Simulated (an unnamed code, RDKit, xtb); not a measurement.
# C5H7Cl2F: ranking a sample of isomers, part 2 of 2

A sample of isomers of C5H7Cl2F is drawn. Aim: find which of them has the lowest free energy at 298.15 K, then its properties. The sample is small against all isomers, and the most stable one of this formula need not be in it.

xtb, the unnamed code and PySCF; isolated molecules.

### Step 9. Energies at the top level

Single points at CCSD(T)/def2-SVP + MP2/def2-TZVPP - MP2/def2-SVP on the refined geometries decide the order.

c590a, CCSD(T)/def2-SVP:

File input.yaml:

```yaml
crystal:
  periodic: [false, false, false]
  atoms:
    - {symbol: C, position_ang: [0.269937, -1.801949, 1.559972]}
    - {symbol: C, position_ang: [1.391761, -0.796509, 1.211406]}
    - {symbol: C, position_ang: [1.039118, -0.239610, -0.166633]}
    - {symbol: C, position_ang: [-0.497073, -0.249192, -0.185699]}
    - {symbol: C, position_ang: [-0.855919, -1.554830, 0.528847]}
    - {symbol: Cl, position_ang: [1.621574, -1.363136, -1.482930]}
    - {symbol: Cl, position_ang: [-1.074488, 1.200187, 0.752399]}
    - {symbol: F, position_ang: [-0.178947, -1.578924, 2.859296]}
    - {symbol: H, position_ang: [0.622428, -2.854162, 1.518477]}
    - {symbol: H, position_ang: [2.413748, -1.214728, 1.256773]}
    - {symbol: H, position_ang: [1.314848, 0.027470, 1.949611]}
    - {symbol: H, position_ang: [1.473094, 0.750582, -0.393827]}
    - {symbol: H, position_ang: [-0.917690, -0.146478, -1.201992]}
    - {symbol: H, position_ang: [-0.862934, -2.368136, -0.223808]}
    - {symbol: H, position_ang: [-1.845682, -1.526618, 1.020219]}
basis:
  gaussian: {orbitals: def2-SVP}
correlation: {method: ccsd_t, frozen_orbitals: {C: 1, Cl: 5, F: 1, H: 0}}
```

Launch:

```console
$ dft run input.yaml --threads 4 --pin off --max-ram 7830MiB --events-out events.jsonl --progress --plain --runs-dir runs
```

Standard output (excerpt; [...] marks lines left out):

```text
Warning: RAYON_NUM_THREADS=4 ignored (pool sized by the plan → 4); use --threads N
Functional definition: HF
  name "HF"
[...]
1545 factors; integrals over basis functions are off by at most 1.5e-3 eV
[...]
mean field -32962.20342087 eV, -1211.3386331331 hartree, gradient 2.8e-6 eV, S^2 0.000000; 0 other end points of the search recorded, 0 dependent functions left out
16 core orbitals not correlated: weight in the atoms' cores, before any rotation towards them, 1.000 or more for the frozen orbitals, at most 0.000 for the correlated occupied ones
reference -32962.20342087 eV, -1211.3386331331 hartree; 24, 24 occupied and 115, 115 virtual orbitals, 1545 factors
second order -31.10816679 eV of doubles, -0.00000000 eV of singles
cycle   1  -32.15975071 eV  change    -1.1e0 eV  update   1.1e-1
[...]
cycle   8  -33.05347810 eV  change    3.0e-5 eV  update   3.6e-5
perturbative correction -0.97978828 eV, -0.0360065550 hartree
Total energy: -32996.23668725 eV, -1212.5893326038 hartree
```

Wall time 56 s (4 threads of Arm Neoverse V1, shared host); peak memory 1.5 GiB.

### Step 10. c590a at MP2/def2-TZVPP

input.yaml: that of step 9 with these lines changed.

```diff
@@ -19,3 +19,6 @@
 basis:
-  gaussian: {orbitals: def2-SVP}
-correlation: {method: ccsd_t, frozen_orbitals: {C: 1, Cl: 5, F: 1, H: 0}}
+  gaussian:
+    orbitals: def2-TZVPP
+correlation:
+  method: mp2
+  frozen_orbitals: {C: 1, Cl: 5, F: 1, H: 0}
```

Launch:

```console
$ dft run input.yaml --threads 4 --pin off --max-ram 7830MiB --events-out events.jsonl --progress --plain --runs-dir runs
```

Standard output:

```text
Warning: RAYON_NUM_THREADS=4 ignored (pool sized by the plan → 4); use --threads N
[... 2 set-up lines as earlier in the session ...]
  exchange = exact_x
  correlation = 0
2218 factors; integrals over basis functions are off by at most 1.1e-3 eV
mean field evaluation 1: about -32975.5919 eV, gradient 3.7e1 eV
mean field evaluation 2: about -32976.0191 eV, gradient 3.7e1 eV
mean field evaluation 4: about -32979.8973 eV, gradient 4.9e0 eV
mean field evaluation 8: about -32979.9704 eV, gradient 3.2e-1 eV
mean field -32979.97083296 eV, -1211.9915734841 hartree, gradient 5.4e-6 eV, S^2 0.000000; 0 other end points of the search recorded, 0 dependent functions left out
16 core orbitals not correlated: weight in the atoms' cores, before any rotation towards them, 1.000 or more for the frozen orbitals, at most 0.000 for the correlated occupied ones
reference -32979.97083296 eV, -1211.9915734841 hartree; 24, 24 occupied and 328, 328 virtual orbitals, 2218 factors
second order -39.96084719 eV of doubles, -0.00000000 eV of singles
Total energy: -33019.93168015 eV, -1213.4601075320 hartree
```

Wall time 17 s (4 threads of Arm Neoverse V1, shared host); peak memory 1.6 GiB.

### Step 11. c249a at CCSD(T)/def2-SVP

File input.yaml:

```yaml
crystal:
  periodic: [false, false, false]
  atoms:
    - {symbol: C, position_ang: [2.637133, -0.725500, -0.806598]}
    - {symbol: C, position_ang: [1.604102, -1.330521, 0.074200]}
    - {symbol: C, position_ang: [0.335596, -0.936151, 0.314485]}
    - {symbol: C, position_ang: [-0.365797, 0.249395, -0.268999]}
    - {symbol: C, position_ang: [-1.796557, 0.385361, 0.229638]}
    - {symbol: Cl, position_ang: [-0.424041, 0.142509, -2.104754]}
    - {symbol: Cl, position_ang: [0.518606, 1.808417, 0.146172]}
    - {symbol: F, position_ang: [2.045127, -2.438228, 0.709258]}
    - {symbol: H, position_ang: [3.532446, -0.461776, -0.205812]}
    - {symbol: H, position_ang: [2.258714, 0.178307, -1.312854]}
    - {symbol: H, position_ang: [2.958367, -1.465566, -1.568983]}
    - {symbol: H, position_ang: [-0.251558, -1.550201, 1.015085]}
    - {symbol: H, position_ang: [-2.279235, 1.270085, -0.222797]}
    - {symbol: H, position_ang: [-2.370315, -0.522279, -0.043306]}
    - {symbol: H, position_ang: [-1.794321, 0.495306, 1.332098]}
basis:
  gaussian:
    orbitals: def2-SVP
correlation:
  method: ccsd_t
  frozen_orbitals: {C: 1, Cl: 5, F: 1, H: 0}
```

Launch:

```console
$ dft run input.yaml --threads 4 --pin off --max-ram 7830MiB --events-out events.jsonl --progress --plain --runs-dir runs
```

Standard output (excerpt; [...] marks lines left out):

```text
Warning: RAYON_NUM_THREADS=4 ignored (pool sized by the plan → 4); use --threads N
[... 2 set-up lines as earlier in the session ...]
[...]
1547 factors; integrals over basis functions are off by at most 1.2e-3 eV
[...]
mean field -32961.33402727 eV, -1211.3066835075 hartree, gradient 1.3e-6 eV, S^2 0.000000; 0 other end points of the search recorded, 0 dependent functions left out; unrestricted orbitals would lower it
16 core orbitals not correlated: weight in the atoms' cores, before any rotation towards them, 1.000 or more for the frozen orbitals, at most 0.000 for the correlated occupied ones
reference -32961.33402727 eV, -1211.3066835075 hartree; 24, 24 occupied and 115, 115 virtual orbitals, 1547 factors
second order -31.19067622 eV of doubles, -0.00000000 eV of singles
cycle   1  -32.15937960 eV  change   -9.7e-1 eV  update   1.2e-1
[...]
cycle   9  -33.12136388 eV  change   -3.8e-5 eV  update   5.0e-5
perturbative correction -1.03653071 eV, -0.0380918012 hartree
Total energy: -32995.49192187 eV, -1212.5619629809 hartree
```

It took 56 s on 4 threads of Arm Neoverse V1, shared host; peak memory 1.5 GiB.

For c249a, c487d the log finds that unrestricted Hartree-Fock orbitals lie lower, a sign to watch the closed-shell reference there.

### Step 12. Free energies and the winner

Energies in kcal/mol from c590a; G adds the thermal terms to the CCSD(T)/def2-SVP + MP2/def2-TZVPP - MP2/def2-SVP energy. The columns left of the relaxed level are at the tight-binding geometries.

```
label                     SMILES     spin  GFN2-xTB  HF/STO-3G  r2SCAN-D4/def2-SVP  PBE-D3(BJ)/def2-SVP  HF/def2-SVP  MP2/def2-SVP  CCSD(T)/def2-SVP + MP2/def2-TZVPP - MP2/def2-SVP     G  share at equilibrium     T1
c590a  FC1C[C@@H](Cl)[C@H](Cl)C1  singlet       0.0        0.0                 0.0                  0.0          0.0           0.0                                               0.0   0.0               100.0 %  0.009
c249a        C/C(F)=C\C(C)(Cl)Cl  singlet      20.4       42.5                15.9                 14.5         20.0          18.1                                              18.6  14.5               < 0.1 %  0.010
c487d          C=C(C)CC(F)(Cl)Cl  singlet      28.5       46.2                18.9                 17.6         21.7          19.6                                              20.2  16.7               < 0.1 %  0.010
```

Lowest found: c590a, `FC1C[C@@H](Cl)[C@H](Cl)C1`, a singlet. Bond lengths: C1–C2 1.546 Å, C2–C3 1.528 Å, C3–C4 1.536 Å, C1–C5 1.547 Å, C4–C5 1.531 Å, C3–Cl6 1.826 Å, C4–Cl7 1.820 Å, C1–F8 1.393 Å, C1–H9 1.110 Å, C2–H10 1.105 Å, C2–H11 1.109 Å, C3–H12 1.105 Å, C4–H13 1.105 Å, C5–H14 1.108 Å, C5–H15 1.105 Å. Some angles: C1–C2–C3 105.8°, C2–C1–C5 105.9°, C2–C1–F8 109.9°, C5–C1–F8 111.2°, C2–C3–C4 103.9°, C2–C3–Cl6 110.6°, C4–C3–Cl6 107.8°, C3–C4–C5 103.5°, C3–C4–Cl7 107.8°, C5–C4–Cl7 111.4°.

```xyz
15

C     0.2699   -1.8019    1.5600
C     1.3918   -0.7965    1.2114
C     1.0391   -0.2396   -0.1666
C    -0.4971   -0.2492   -0.1857
C    -0.8559   -1.5548    0.5288
Cl    1.6216   -1.3631   -1.4829
Cl   -1.0745    1.2002    0.7524
F    -0.1789   -1.5789    2.8593
H     0.6224   -2.8542    1.5185
H     2.4137   -1.2147    1.2568
H     1.3148    0.0275    1.9496
H     1.4731    0.7506   -0.3938
H    -0.9177   -0.1465   -1.2020
H    -0.8629   -2.3681   -0.2238
H    -1.8457   -1.5266    1.0202
```

### Step 13. Results

This closing draws on all 2 parts.

| quantity | value |
| --- | --- |
| lowest structure found | FC1C[C@@H](Cl)[C@H](Cl)C1, singlet |
| next finalist | C/C(F)=C\C(C)(Cl)Cl, singlet, 14.5 kcal/mol higher in G |
| share at equilibrium, among the finalists | 100.0 % |
| funnel | 44 starts, 42 minima at GFN2-xTB, 19 screening runs, 4 relaxed, 3 ranked |

What this shows: The search ends on `FC1C[C@@H](Cl)[C@H](Cl)C1`. The margin of 14.5 kcal/mol over the next finalist is beyond the usual error of the last level; it says nothing of structures that weren't ranked. GFN2-xTB, HF/STO-3G, r2SCAN-D4/def2-SVP, PBE-D3(BJ)/def2-SVP, HF/def2-SVP and MP2/def2-SVP already put its bonding pattern lowest among the structures in one piece. 12 minima inside the window were never screened. Lowest found is not proven lowest: the search is finite, and each finalist counts with one conformer. Only 14 drawn patterns were tried, so whole families of isomers are missing, and the result ranks this sample alone.
